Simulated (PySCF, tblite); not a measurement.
**C4H2F4: a rotation path, then NMR shifts on frames**

How do NMR shifts of C4H2F4 (`F[C@H]1C=C1C(F)(F)F`) change as the atoms move?

The runs use tblite 0.8.0 and PySCF 2.14.0, with density-fitted response routines of our own; the level of theory stands in each step. All values are computed, except where a source is named. Atoms count from 0, in the outputs and in this text.

## 1. Starting geometry

10 atoms, charge 0, multiplicity 1; geometry from: GFN2-xTB.

Bonds of the start (Å): F0–C1 1.37, C1–C2 1.49, C2–C3 1.31, C3–C4 1.48, C4–F5 1.34, C4–F6 1.34, C4–F7 1.34, C3–C1 1.49, C1–H8 1.08, C2–H9 1.06.

## 2. The rotation path with GFN2-xTB

Job settings and geometry (Å):

```
{"job": {"kind": "neb", "xc": "GFN2-xTB", "basis": "xTB", "atoms": [1, 3, 4, 7], "turn": 120}, "charge": 0, "multiplicity": 1}
F     -1.816649    -1.103468     1.030409
C     -1.294683    -0.600282    -0.128660
C     -1.080346     0.867679    -0.226237
C     -0.006418     0.137008    -0.058028
C      1.456478     0.049689     0.116534
F      2.040869     1.253579     0.031846
F      1.798981    -0.469580     1.300516
F      2.022075    -0.722156    -0.825972
H     -1.582145    -1.235273    -0.957053
H     -1.529279     1.827458    -0.305882
```

Method: GFN2-xTB climbing-image nudged elastic band, gas phase.

Command:

```sh
$ OMP_NUM_THREADS=1 python probes_run.py task.json out
```

This one command runs all jobs of the session in turn.

Output:

```text
image   E - E0 / eV
  0      -0.0000
  1       0.0029
  2       0.0053
  3       0.0071
  4       0.0072
  5       0.0058
  6       0.0036
  7       0.0020
  8       0.0000
```

The final band, with the dihedral C1–C3–C4–F7:

```csv
image,dihedral (°),energy (eV),energy (kcal/mol)
0,59,0.000,0.0
1,77,0.003,0.1
2,92,0.005,0.1
3,108,0.007,0.2
4,123,0.007,0.2
5,137,0.006,0.1
6,152,0.004,0.1
7,167,0.002,0.0
8,179,0.000,0.0
```

## 3. Shielding tensors: image 0, PBE0/pcSseg-1

Job settings and geometry (Å):

```
{"job": {"kind": "nmr", "xc": "PBE0", "basis": "pcSseg-1", "pop": false}, "charge": 0, "multiplicity": 1}
F     -1.816600    -1.103500     1.030400
C     -1.294700    -0.600300    -0.128700
C     -1.080300     0.867700    -0.226200
C     -0.006400     0.137000    -0.058000
C      1.456500     0.049700     0.116500
F      2.040900     1.253600     0.031800
F      1.799000    -0.469600     1.300500
F      2.022100    -0.722200    -0.826000
H     -1.582100    -1.235300    -0.957100
H     -1.529300     1.827500    -0.305900
```

Method: GIAO PBE0/pcSseg-1 NMR shielding, non-relativistic, gas phase.

Output:

```text
coarse grid: 9928 points
cycle   1  E = -552.0797131155  dE =  1.520e+00  |g| = 9.768e-01  |ddm| = 2.979e+00
cycle   2  E = -551.8966312798  dE =  1.831e-01  |g| = 1.498e+00  |ddm| = 1.382e+00
cycle   3  E = -552.2363191754  dE = -3.397e-01  |g| = 1.208e-01  |ddm| = 9.027e-01
cycle   4  E = -552.2384314035  dE = -2.112e-03  |g| = 7.515e-02  |ddm| = 1.648e-01
cycle   5  E = -552.2397258470  dE = -1.294e-03  |g| = 1.694e-02  |ddm| = 7.714e-02
cycle   6  E = -552.2397854920  dE = -5.965e-05  |g| = 3.612e-03  |ddm| = 2.030e-02
cycle   7  E = -552.2397881334  dE = -2.641e-06  |g| = 1.144e-03  |ddm| = 3.967e-03
final grid: 101992 points
cycle   8  E = -552.3125626333  dE = -4.098e-05  |g| = 7.035e-03  |ddm| = 2.708e-02
cycle   9  E = -552.3125552944  dE =  7.339e-06  |g| = 1.010e-02  |ddm| = 1.318e-02
cycle  10  E = -552.3125725309  dE = -1.724e-05  |g| = 7.981e-04  |ddm| = 7.119e-03
cycle  11  E = -552.3125726444  dE = -1.135e-07  |g| = 2.437e-04  |ddm| = 8.148e-04
cycle  12  E = -552.3125726519  dE = -7.513e-09  |g| = 1.409e-04  |ddm| = 3.362e-04
cycle  13  E = -552.3125726564  dE = -4.512e-09  |g| = 3.147e-05  |ddm| = 1.561e-04
cycle  14  E = -552.3125726566  dE = -1.864e-10  |g| = 8.783e-06  |ddm| = 3.089e-05
converged SCF energy = -552.3125726566

GIAO shielding tensors (ppm)
atom      isotropic    diamagn.    paramagn.     s11        s22        s33       span
  0 F      344.090     470.760    -126.670    269.152    332.389    430.729    161.577
  1 C      118.997     240.156    -121.159     68.473     73.012    215.507    147.034
  2 C       52.196     254.248    -202.052    -67.387     38.712    185.262    252.649
  3 C       50.756     257.300    -206.544    -72.291     57.333    167.226    239.517
  4 C       56.831     237.222    -180.391     45.767     52.898     71.829     26.061
  5 F      249.152     472.178    -223.026    174.748    237.001    335.708    160.960
  6 F      244.575     471.904    -227.329    167.253    236.114    330.357    163.104
  7 F      246.512     472.039    -225.527    165.176    238.762    335.599    170.423
  8 H       26.504      28.405      -1.901     21.705     25.560     32.248     10.543
  9 H       23.665      31.364      -7.699     20.530     24.339     26.126      5.596
```

Wall time 12 s (1 thread of Arm Neoverse V1, shared host); peak memory 0.73 GiB.

The references, computed at this level on geometries of the same kind, shield at (ppm): ¹H TMS 31.72, ¹³C TMS 186.9, ¹⁹F CFCl3 170.9. Their shielding less the atom's gives the shift. The references are single molecules in the gas phase, so shifts against H2O, NH3, PH3, H3PO4 or CFCl3 are not on the usual liquid scales and can be off by tens of ppm. Each atom is listed at this fixed geometry, with no averaging over motion; a spectrum would average atoms that exchange fast.

```csv
atoms,environment,σ (ppm),δ (ppm)
C3,fully substituted alkene carbon,50.8,136.2
C2,alkene CH,52.2,134.7
C4,CF3 carbon,56.8,130.1
C1,three-membered-ring carbon bearing a halogen,119.0,67.9
H9,hydrogen on an alkene CH,23.66,8.05
H8,hydrogen on a three-membered-ring carbon bearing a halogen,26.50,5.21
F6,fluorine of a CF3 group,244.6,-73.6
F7,fluorine of a CF3 group,246.5,-75.6
F5,fluorine of a CF3 group,249.2,-78.2
F0,fluorine on an sp3 carbon,344.1,-173.1
```

Ring of atoms C1, C2, C3: NICS(0) -29.1, NICS(1) -9.3, NICS(1)zz -17.0 ppm (means of both faces; NICS(1) differs between them: -11.1 and -7.4).

The two faces differ (NICS(1)zz -21.8 and -12.2 ppm).

In rings of three or four atoms NICS is ruled by the nearby σ bonds, so it says little on aromaticity.

## 4. Nuclear shieldings: image 2, PBE0/pcSseg-1

Job settings and geometry (Å):

```
{"job": {"kind": "nmr", "xc": "PBE0", "basis": "pcSseg-1", "pop": false}, "charge": 0, "multiplicity": 1}
F     -1.808700    -0.881200     1.209600
C     -1.303800    -0.592700    -0.027900
C     -1.066700     0.833100    -0.380100
C     -0.004100     0.120500    -0.099800
C      1.453900     0.042600     0.112500
F      1.963600     1.227600     0.478000
F      1.788700    -0.840500     1.057000
F      2.097600    -0.326500    -1.009100
H     -1.618100    -1.352300    -0.731900
H     -1.493400     1.774000    -0.630700
```

With the program's defaults for keys left out, this is: GIAO PBE0/pcSseg-1 NMR shielding, non-relativistic, gas phase.

Output:

```text
coarse grid: 9928 points
cycle   1  E = -552.0789076473  dE =  1.523e+00  |g| = 9.769e-01  |ddm| = 2.976e+00
cycle   2  E = -551.8960285412  dE =  1.829e-01  |g| = 1.497e+00  |ddm| = 1.385e+00
cycle   3  E = -552.2355600927  dE = -3.395e-01  |g| = 1.208e-01  |ddm| = 9.007e-01
cycle   4  E = -552.2376668296  dE = -2.107e-03  |g| = 7.526e-02  |ddm| = 1.649e-01
cycle   5  E = -552.2389649826  dE = -1.298e-03  |g| = 1.697e-02  |ddm| = 7.742e-02
cycle   6  E = -552.2390249214  dE = -5.994e-05  |g| = 3.597e-03  |ddm| = 2.033e-02
cycle   7  E = -552.2390275516  dE = -2.630e-06  |g| = 1.137e-03  |ddm| = 3.992e-03
final grid: 101992 points
cycle   8  E = -552.3118171596  dE = -4.046e-05  |g| = 7.046e-03  |ddm| = 2.872e-02
cycle   9  E = -552.3118095344  dE =  7.625e-06  |g| = 1.020e-02  |ddm| = 1.331e-02
cycle  10  E = -552.3118269302  dE = -1.740e-05  |g| = 7.671e-04  |ddm| = 7.207e-03
cycle  11  E = -552.3118270362  dE = -1.060e-07  |g| = 2.360e-04  |ddm| = 7.748e-04
cycle  12  E = -552.3118270431  dE = -6.868e-09  |g| = 1.427e-04  |ddm| = 3.373e-04
cycle  13  E = -552.3118270477  dE = -4.682e-09  |g| = 2.967e-05  |ddm| = 1.565e-04
cycle  14  E = -552.3118270479  dE = -1.608e-10  |g| = 8.268e-06  |ddm| = 2.824e-05
converged SCF energy = -552.3118270479

GIAO shielding tensors (ppm)
atom      isotropic    diamagn.    paramagn.     s11        s22        s33       span
  0 F      343.474     470.971    -127.497    266.973    332.183    431.266    164.293
  1 C      119.628     239.904    -120.276     69.138     73.271    216.476    147.337
  2 C       51.625     254.350    -202.725    -68.087     37.739    185.223    253.309
  3 C       50.548     257.524    -206.976    -72.572     57.640    166.575    239.148
  4 C       57.007     237.214    -180.207     45.540     52.881     72.600     27.060
  5 F      243.280     472.256    -228.976    172.095    226.932    330.815    158.720
  6 F      249.658     472.364    -222.706    174.355    235.494    339.125    164.770
  7 F      240.444     471.588    -231.144    162.637    230.093    328.601    165.964
  8 H       26.537      28.395      -1.858     21.724     25.533     32.353     10.629
  9 H       23.630      31.347      -7.717     20.398     24.330     26.161      5.763
```

It took 11 s on 1 thread of Arm Neoverse V1, shared host; peak memory 0.72 GiB.

Key values: δ C3 136.4, C2 135.3, C4 129.9, C1 67.3, H9 8.09, H8 5.18 ppm.

## 5. Shielding tensors: image 4, PBE0/pcSseg-1

Job settings and geometry (Å):

```
{"job": {"kind": "nmr", "xc": "PBE0", "basis": "pcSseg-1", "pop": false}, "charge": 0, "multiplicity": 1}
F     -1.820900    -0.635000     1.334900
C     -1.313600    -0.567500     0.066800
C     -1.052800     0.774000    -0.520600
C     -0.001700     0.100100    -0.124700
C      1.454400     0.035300     0.107600
F      1.880600     1.055400     0.867000
F      1.827700    -1.092900     0.717600
F      2.140500     0.098200    -1.046500
H     -1.641900    -1.429800    -0.498900
H     -1.463500     1.666800    -0.925700
```

With the program's defaults for keys left out, this is: GIAO PBE0/pcSseg-1 NMR shielding, non-relativistic, gas phase.

Output:

```text
coarse grid: 9928 points
cycle   1  E = -552.0778109214  dE =  1.523e+00  |g| = 9.773e-01  |ddm| = 2.976e+00
cycle   2  E = -551.8945381257  dE =  1.833e-01  |g| = 1.498e+00  |ddm| = 1.401e+00
cycle   3  E = -552.2345629709  dE = -3.400e-01  |g| = 1.214e-01  |ddm| = 9.111e-01
cycle   4  E = -552.2366958837  dE = -2.133e-03  |g| = 7.556e-02  |ddm| = 1.661e-01
cycle   5  E = -552.2380059563  dE = -1.310e-03  |g| = 1.697e-02  |ddm| = 7.814e-02
cycle   6  E = -552.2380659916  dE = -6.004e-05  |g| = 3.572e-03  |ddm| = 2.048e-02
cycle   7  E = -552.2380685963  dE = -2.605e-06  |g| = 1.128e-03  |ddm| = 3.999e-03
final grid: 101992 points
cycle   8  E = -552.3111406751  dE = -4.210e-05  |g| = 7.021e-03  |ddm| = 3.108e-02
cycle   9  E = -552.3111332051  dE =  7.470e-06  |g| = 1.013e-02  |ddm| = 1.368e-02
cycle  10  E = -552.3111503287  dE = -1.712e-05  |g| = 7.342e-04  |ddm| = 7.256e-03
cycle  11  E = -552.3111504254  dE = -9.671e-08  |g| = 2.437e-04  |ddm| = 7.688e-04
cycle  12  E = -552.3111504333  dE = -7.896e-09  |g| = 1.279e-04  |ddm| = 3.262e-04
cycle  13  E = -552.3111504369  dE = -3.619e-09  |g| = 3.220e-05  |ddm| = 1.434e-04
cycle  14  E = -552.3111504371  dE = -2.026e-10  |g| = 8.751e-06  |ddm| = 3.260e-05
converged SCF energy = -552.3111504371

GIAO shielding tensors (ppm)
atom      isotropic    diamagn.    paramagn.     s11        s22        s33       span
  0 F      342.201     471.021    -128.820    265.914    328.278    432.410    166.496
  1 C      120.393     239.660    -119.267     69.459     73.232    218.489    149.030
  2 C       50.482     254.428    -203.946    -68.202     35.801    183.846    252.048
  3 C       50.018     257.359    -207.340    -72.616     56.456    166.215    238.831
  4 C       57.027     237.248    -180.222     45.289     52.040     73.750     28.461
  5 F      235.878     472.093    -236.215    166.420    216.499    324.715    158.295
  6 F      252.037     472.547    -220.510    179.536    232.338    344.236    164.700
  7 F      239.487     471.595    -232.108    166.250    225.446    326.764    160.514
  8 H       26.588      28.384      -1.796     21.727     25.564     32.472     10.745
  9 H       23.597      31.325      -7.728     20.331     24.333     26.127      5.796
```

It took 12 s on 1 thread of Arm Neoverse V1, shared host; peak memory 0.72 GiB.

In short: δ C3 136.9, C2 136.4, C4 129.9, C1 66.5, H9 8.12, H8 5.13 ppm.

## 6. NMR shieldings: image 6, PBE0/pcSseg-1

Job settings and geometry (Å):

```
{"job": {"kind": "nmr", "xc": "PBE0", "basis": "pcSseg-1", "pop": false}, "charge": 0, "multiplicity": 1}
F     -1.828300    -0.372500     1.416700
C     -1.321500    -0.526200     0.156000
C     -1.040300     0.693100    -0.648300
C      0.000700     0.078400    -0.144500
C      1.454600     0.030000     0.102100
F      1.800500     0.759800     1.172200
F      1.894500    -1.215300     0.319100
F      2.149500     0.511100    -0.940300
H     -1.664500    -1.465800    -0.257500
H     -1.436400     1.511900    -1.198200
```

Method: GIAO PBE0/pcSseg-1 NMR shielding, non-relativistic, gas phase.

Output:

```text
coarse grid: 9928 points
cycle   1  E = -552.0781165654  dE =  1.523e+00  |g| = 9.766e-01  |ddm| = 2.978e+00
cycle   2  E = -551.8956759019  dE =  1.824e-01  |g| = 1.496e+00  |ddm| = 1.401e+00
cycle   3  E = -552.2346145744  dE = -3.389e-01  |g| = 1.209e-01  |ddm| = 9.118e-01
cycle   4  E = -552.2367301262  dE = -2.116e-03  |g| = 7.522e-02  |ddm| = 1.654e-01
cycle   5  E = -552.2380277647  dE = -1.298e-03  |g| = 1.696e-02  |ddm| = 7.782e-02
cycle   6  E = -552.2380877176  dE = -5.995e-05  |g| = 3.593e-03  |ddm| = 2.057e-02
cycle   7  E = -552.2380903367  dE = -2.619e-06  |g| = 1.145e-03  |ddm| = 4.000e-03
final grid: 101992 points
cycle   8  E = -552.3118703770  dE = -4.371e-05  |g| = 7.112e-03  |ddm| = 2.879e-02
cycle   9  E = -552.3118624141  dE =  7.963e-06  |g| = 1.036e-02  |ddm| = 1.367e-02
cycle  10  E = -552.3118801476  dE = -1.773e-05  |g| = 7.122e-04  |ddm| = 7.401e-03
cycle  11  E = -552.3118802387  dE = -9.106e-08  |g| = 2.566e-04  |ddm| = 7.447e-04
cycle  12  E = -552.3118802479  dE = -9.213e-09  |g| = 1.373e-04  |ddm| = 3.546e-04
cycle  13  E = -552.3118802522  dE = -4.291e-09  |g| = 3.121e-05  |ddm| = 1.516e-04
cycle  14  E = -552.3118802524  dE = -1.780e-10  |g| = 9.214e-06  |ddm| = 3.148e-05
converged SCF energy = -552.3118802524

GIAO shielding tensors (ppm)
atom      isotropic    diamagn.    paramagn.     s11        s22        s33       span
  0 F      342.574     470.953    -128.379    268.213    327.805    431.705    163.491
  1 C      119.950     239.895    -119.945     68.991     73.044    217.814    148.823
  2 C       50.953     254.399    -203.446    -67.767     36.506    184.122    251.890
  3 C       50.497     257.191    -206.694    -72.112     56.607    166.996    239.108
  4 C       56.952     237.250    -180.298     45.661     52.165     73.029     27.368
  5 F      236.076     471.949    -235.873    162.585    221.753    323.890    161.305
  6 F      251.920     472.353    -220.433    173.450    239.648    342.661    169.211
  7 F      246.036     471.859    -225.823    172.717    233.601    331.790    159.074
  8 H       26.570      28.391      -1.820     21.756     25.524     32.431     10.676
  9 H       23.613      31.354      -7.741     20.404     24.344     26.092      5.688
```

Run time: 12 s. Hardware: 1 thread of Arm Neoverse V1, shared host; peak memory 0.72 GiB.

This run: δ C3 136.4, C2 136.0, C4 130.0, C1 67.0, H9 8.10, H8 5.15 ppm.

## 7. Shielding tensors: image 8, PBE0/pcSseg-1

Job settings and geometry (Å):

```
{"job": {"kind": "nmr", "xc": "PBE0", "basis": "pcSseg-1", "pop": false}, "charge": 0, "multiplicity": 1}
F     -1.871700    -0.091200     1.436900
C     -1.332500    -0.470200     0.239100
C     -1.025200     0.586800    -0.759800
C      0.001800     0.068300    -0.133600
C      1.458300     0.031300     0.104900
F      1.777900     0.367400     1.359500
F      1.966100    -1.192900    -0.112100
F      2.117500     0.871100    -0.706500
H     -1.670500    -1.468600    -0.008300
H     -1.412800     1.302600    -1.442800
```

Method: GIAO PBE0/pcSseg-1 NMR shielding, non-relativistic, gas phase.

Output:

```text
coarse grid: 9928 points
cycle   1  E = -552.0790245288  dE =  1.520e+00  |g| = 9.769e-01  |ddm| = 2.978e+00
cycle   2  E = -551.8957441241  dE =  1.833e-01  |g| = 1.498e+00  |ddm| = 1.383e+00
cycle   3  E = -552.2356575355  dE = -3.399e-01  |g| = 1.210e-01  |ddm| = 9.033e-01
cycle   4  E = -552.2377745172  dE = -2.117e-03  |g| = 7.526e-02  |ddm| = 1.649e-01
cycle   5  E = -552.2390730753  dE = -1.299e-03  |g| = 1.691e-02  |ddm| = 7.715e-02
cycle   6  E = -552.2391324928  dE = -5.942e-05  |g| = 3.615e-03  |ddm| = 2.029e-02
cycle   7  E = -552.2391351404  dE = -2.648e-06  |g| = 1.144e-03  |ddm| = 3.968e-03
final grid: 101992 points
cycle   8  E = -552.3125447116  dE = -4.382e-05  |g| = 7.058e-03  |ddm| = 2.975e-02
cycle   9  E = -552.3125371604  dE =  7.551e-06  |g| = 1.019e-02  |ddm| = 1.314e-02
cycle  10  E = -552.3125545033  dE = -1.734e-05  |g| = 7.832e-04  |ddm| = 7.071e-03
cycle  11  E = -552.3125546108  dE = -1.076e-07  |g| = 2.611e-04  |ddm| = 8.015e-04
cycle  12  E = -552.3125546201  dE = -9.281e-09  |g| = 1.519e-04  |ddm| = 3.744e-04
cycle  13  E = -552.3125546254  dE = -5.338e-09  |g| = 2.975e-05  |ddm| = 1.624e-04
cycle  14  E = -552.3125546256  dE = -1.529e-10  |g| = 9.462e-06  |ddm| = 2.990e-05
converged SCF energy = -552.3125546256

GIAO shielding tensors (ppm)
atom      isotropic    diamagn.    paramagn.     s11        s22        s33       span
  0 F      343.924     470.767    -126.843    269.067    332.072    430.633    161.567
  1 C      119.012     240.151    -121.139     68.543     72.992    215.502    146.959
  2 C       52.197     254.256    -202.059    -67.442     38.747    185.286    252.728
  3 C       50.727     257.295    -206.568    -72.384     57.342    167.224    239.608
  4 C       56.807     237.195    -180.388     45.764     52.849     71.808     26.044
  5 F      244.380     471.916    -227.536    167.091    235.731    330.318    163.227
  6 F      246.584     472.022    -225.438    165.253    238.899    335.600    170.347
  7 F      249.024     472.175    -223.151    174.597    236.785    335.690    161.093
  8 H       26.505      28.394      -1.889     21.704     25.556     32.255     10.551
  9 H       23.667      31.367      -7.700     20.528     24.343     26.130      5.603
```

Wall time 12 s (1 thread of Arm Neoverse V1, shared host); peak memory 0.72 GiB.

This run: δ C3 136.2, C2 134.7, C4 130.1, C1 67.9, H9 8.05, H8 5.21 ppm.

## 8. Side by side: NMR shifts

Shifts (ppm) of some atoms, chosen among heavy atoms and hydrogens apart, with basis size and wall time:

```csv
frame,C2,H9,H8,F6,F7,F5,F0,functions,time
image 0,134.7,8.05,5.21,-73.6,-75.6,-78.2,-173.1,146,12 s
image 2,135.3,8.09,5.18,-78.7,-69.5,-72.3,-172.5,146,11 s
image 4,136.4,8.12,5.13,-81.1,-68.5,-64.9,-171.3,146,12 s
image 6,136.0,8.10,5.15,-81.0,-75.1,-65.1,-171.6,146,12 s
image 8,134.7,8.05,5.21,-75.6,-78.1,-73.4,-173.0,146,12 s
```

## 9. What came out

```
                                         quantity                               value
                                          barrier  0.007 eV (0.2 kcal/mol) at image 4
                            end to end (GFN2-xTB)                            0.000 eV
  ¹³C shifts against TMS (PBE0/pcSseg-1, image 0)       136.2, 134.7, 130.1, 67.9 ppm
   ¹H shifts against TMS (PBE0/pcSseg-1, image 0)                      8.05, 5.21 ppm
¹⁹F shifts against CFCl3 (PBE0/pcSseg-1, image 0)     -73.6, -75.6, -78.2, -173.1 ppm
                         range of the shift of F5                  -78.2 to -64.9 ppm
```

In words: Along the band the dihedral turns by 120°, and the top (dihedral 123°) lies 0.2 kcal/mol above the start (GFN2-xTB, rough), so at room temperature this motion is fast. The top was not checked by a frequency run. Shifts at one fixed geometry are not the observed spectrum, which averages over the motion. In the first frame run (image 0): The widest tensor belongs to C2: span 253 ppm, with a paramagnetic part of -202 ppm. Across the 5 runs the shift of F5 moves most, between -78.2 (image 0) and -64.9 ppm (image 4).
